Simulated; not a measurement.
**TaNH+ (triplet): from Hartree-Fock to the top rungs, def2-SVP**

An exercise on one series of results from a longer session: the logs are not shown, and one member is left open.

Program: an electronic-structure code, Gaussian basis. Level of theory: def2-SVP, core rule «outside noble gas», up to 5 orbitals frozen. These are calculated values, not measurements.

Plan: UHF; CCSD(T) on ROHF; CCSD(T) on UHF; CISD as a restricted active space (open shells left free, so some higher excitations enter); CCSDT(Q) on ROHF; CCSDT(Q) on UHF.

18 further runs of the same task are left out: 2 for a known fault of the program, 6 that didn't finish, 10 set aside as unsound or not needed. Runs told in other sessions of the task aren't counted.

### What is computed

The geometry is a PBE0/def2-TZVP stationary point (not a proven minimum). No spin-orbit coupling is included. Elements past krypton take def2 core potentials.

3 atoms, charge 1, spin multiplicity 3.

Atoms are counted from 1 here; the program's logs count them from 0.

Bond lengths: Ta1–N2 1.709 Å, N2–H3 1.016 Å. Angles: Ta1–N2–H3 180.0°.

Geometry (Å):

```xyz
3
HNTa
Ta    0.0000    0.0000    1.4777
N     0.0000    0.0000   -0.2309
H     0.0000    0.0000   -1.2469
```

The first run:

The input, in.yaml:

```yaml
crystal:
  periodic: [false, false, false]
  atoms:
    - {symbol: Ta, position_ang: [0.000000, 0.000000, 1.477728]}
    - {symbol: N, position_ang: [0.000000, 0.000000, -0.230873]}
    - {symbol: H, position_ang: [0.000000, 0.000000, -1.246855]}
basis:
  gaussian: {orbitals: def2-SVP}
total_charge: 1
magnetization: {spin_polarized: true, initial_magnetization: 2}
hamiltonian: {xc: hf}
output: {orbitals: {seedname: orbitals}}
```

The run is started by

```bash
> dft run in.yaml --threads 1 --pin off --events-out ev --progress --plain --max-ram 2393MiB
```

Among the steps run: UHF; CCSD(T) on ROHF; CCSD(T) on UHF; CISD as a restricted active space (open shells left free, so some higher excitations enter); CCSDT(Q) on ROHF; CCSDT(Q) on UHF.

One of the session's tables, all rows but one given; the rest of the session is left out.

It belongs to the step «Misses and costs». 

| method | from RCCSDT(Q) (meV) |
| --- | --- |
| ROHF | +7656.5 |
| UHF | +7378.8 |
| RMP2 | +260.0 |
| UMP2 | +672.9 |
| RCCSD | ? |
| UCCSD | +362.7 |
| RCCSD(T) | +12.3 |
| UCCSD(T) | -8.8 |
| RCCSDT | +12.5 |
| UCCSDT | -52.9 |
| RCCSDT(Q) | 0 |
| UCCSDT(Q) | -89.6 |

Estimate the missing values for RCCSD.

**Answer.** from RCCSDT(Q) (meV): +436.4. In the column «from RCCSDT(Q) (meV)» it lies between UCCSD (+362.7) and UMP2 (+672.9).

Not comparable, so not listed: CISD as a restricted active space (open shells left free, so some higher excitations enter) (they don't share determinant, frozen orbitals or solution with the rows shown, or repeat one).

The program flags UCCSD(T) as in doubt (see the logs), so read those rows with care; the flags are large orbital response.

Limits of these values: The program flags UCCSD(T) as in doubt, so read those rows with care; the flags are large orbital response. Restricted and unrestricted rows rest on different reference determinants; a gap between their highest levels can come from leftover correlation error, from unlike frozen cores or from another state. Warnings in the runs' records: large orbital response.

Run times: 6 timed runs behind this (inputs of 3 atoms) took 1.8 to 67 s of wall time each (median 14 s), on one thread of Arm Neoverse V1. For example: CCSD(T)/def2-SVP (2 runs), 13 to 15 s each; CCSDT(Q)/def2-SVP (2 runs), 65 to 67 s each. This isn't a like-for-like benchmark. The hosts were shared with other jobs. The program was a development build.
